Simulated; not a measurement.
Debugging an atomisation energy of FGeH5OSi, SMILES O[SiH2][GeH2][F] (the DFT code, driven from Python).

`fgeh5osi.xyz`
```text
9

O    -0.70550    1.70650   -0.83650
Si    0.57390    0.78680   -0.35240
Ge   -0.22960   -1.08800    0.73980
F    -1.15060   -2.00750   -0.32890
H    -1.25330    1.16920   -1.49740
H     1.43430    1.58550    0.55220
H     1.38210    0.38100   -1.52620
H     1.04540   -1.94180    1.19200
H    -1.00810   -0.63790    2.04040
```

`fgeh5osi.py`
```python
"""Atomisation energy of FGeH5OSi at the given geometry."""

from collections import Counter

import dft

SETTINGS = {
    "basis": "cc-pVDZ",
    "functional": "r2scan",
}


def energy_of(molecule, charge=0, unpaired=0):
    calc = (
        molecule.calculation()
        .basis(gaussian=SETTINGS["basis"])
        .functional(SETTINGS["functional"])
        .hubbard("O", "p", u_eff=4.0)
    )
    if charge:
        calc = calc.charge(charge)
    if unpaired:
        calc = calc.spin("collinear", total=unpaired)
    return calc.run(threads=1).report["free_energy_ev"]

mol = dft.Crystal.molecule_from_extxyz("fgeh5osi.xyz")

# Hund ground states
unpaired = {"O": 2, "Si": 2, "Ge": 2, "F": 1, "H": 1}
counts = Counter(site.symbol for site in mol.cartesian_sites)
atom_energy = {s: energy_of(dft.Crystal.molecule().atom(s, (0, 0, 0)), 0, unpaired[s]) for s in counts}
whole = energy_of(mol, 0, 0)
for s, e in atom_energy.items():
    print(f"{s:2s} x{counts[s]}  {e:14.5f} eV")
print(f"FGeH5OSi: {whole:.5f} eV")
split = sum(counts[s] * e for s, e in atom_energy.items()) - whole
print(f"atomisation energy (no zero-point term): {23.060548 * split:.1f} kcal/mol, {split / sum(counts.values()):.3f} eV an atom")
```

```console
$ python fgeh5osi.py
Traceback (most recent call last):
  File "fgeh5osi.py", line 31, in <module>
    atom_energy = {s: energy_of(dft.Crystal.molecule().atom(s, (0, 0, 0)), 0, unpaired[s]) for s in counts}
                      ~~~~~~~~~^^^^^^^^^^^^^^^^^^^^^^^^^^^^^^^^^^^^^^^^^^^^^^^^^^^^^^^^^^^^^^
  File "fgeh5osi.py", line 24, in energy_of
    return calc.run(threads=1).report["free_energy_ev"]
           ~~~~~~~~^^^^^^^^^^^
  ...
dft.RefusalError: invalid value for `basis.gaussian`: such a run doesn't read hamiltonian.hubbard; remove what it names
$ echo $?
1
```
(Library frames cut from the traceback.)

Find the fault and give the corrected script.

The fault: a Hubbard U isn't read in a Gaussian basis. The change:

```diff
--- before
+++ after
@@ -17,3 +17,2 @@
         .functional(SETTINGS["functional"])
-        .hubbard("O", "p", u_eff=4.0)
     )
```

With that change:

Output of `python fgeh5osi.py`:
```text
O  x1     -2041.73156 eV
Si x1     -7873.31099 eV
Ge x1    -56514.61198 eV
F  x1     -2712.59777 eV
H  x5       -13.58415 eV
FGeH5OSi: -69238.49668 eV
atomisation energy (no zero-point term): 653.2 kcal/mol, 3.147 eV an atom
```

Caveats:
- Total energies depend on the basis set; only differences at equal settings carry meaning.
- The geometry is a force-field or estimated start, not a minimum of this method, and the basis set is short of its limit. All parts are taken at fixed geometry, without zero-point energy.
- For Al to Cl the sets with a tight d function, cc-pV(X+d)Z, are usual.
- Hardware and time: 8.9 s on 1 thread of Arm Neoverse V2, with other jobs on the host, peak memory 0.22 GiB.

(Lines on the test bed's own set-up are left out of the output.)
